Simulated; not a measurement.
## WAu: band structure with r2SCAN

The system is WAu.

```
CELL_PARAMETERS angstrom
0.00000 2.74798 2.74798
2.74798 0.00000 2.74798
2.74798 2.74798 0.00000
ATOMIC_POSITIONS crystal
W 0.00000 0.00000 0.00000
Au 0.75000 0.75000 0.75000
```

The cell was built by a generator and needn't be a form met in nature.

```json
{"Program": "unnamed code", "Task": "band structure", "Functional": "r2SCAN", "Potentials or basis": "built-in PAW", "Cutoff": "500 eV (not typed: the program's choice for these potentials)", "k mesh": "8 × 8 × 8", "Occupations": "fermi-dirac, width 0.05 eV", "Spin": "no spin polarisation", "Path": "[[\"G\", \"X\", \"W\", \"K\", \"G\", \"L\", \"U\", \"W\", \"L\", \"K\"], [\"U\", \"X\"]]", "Points for each segment of the path": "14"}
```

The pressure is 29.1 GPa and the band gap on the k mesh is none (metal or under the smearing width).

Levels at the corners of the path, in eV from the Fermi level:
```
point  band 13  band 14  band 15  band 16  band 17  band 18  band 19  band 20
    Γ    -6.67    -6.67    -0.92    -0.92    -0.92     2.23     2.23     9.89
    X    -6.03    -4.50    -3.29     0.44     1.65     2.04     2.04     3.86
    W    -6.20    -4.61    -1.88    -1.28     1.36     2.29     2.65     2.77
    K    -6.08    -4.70    -2.39    -0.24     0.62     1.83     2.25     3.01
    Γ    -6.67    -6.67    -0.92    -0.92    -0.92     2.23     2.23     9.89
    L    -6.77    -5.86    -2.26    -0.25    -0.25     1.91     1.91     2.79
    U    -6.08    -4.70    -2.39    -0.24     0.62     1.83     2.25     3.01
    W    -6.20    -4.61    -1.88    -1.28     1.36     2.29     2.65     2.77
    L    -6.77    -5.86    -2.26    -0.25    -0.25     1.91     1.91     2.79
    K    -6.08    -4.70    -2.39    -0.24     0.62     1.83     2.25     3.01
    U    -6.08    -4.70    -2.39    -0.24     0.62     1.83     2.25     3.01
    X    -6.03    -4.50    -3.29     0.44     1.65     2.04     2.04     3.86
```

Run time: 9.6 s on 2 threads of Arm Neoverse V2, with other jobs on the host, peak memory 0.44 GiB.

Caveat: the pressure on the cell as given is tens of GPa; spin-orbit coupling is left out, which moves the levels of the heavy elements; the PAW data sets come from PBE, with cores solved anew for the run's functional, which leaves a small shift of forces and pressure.
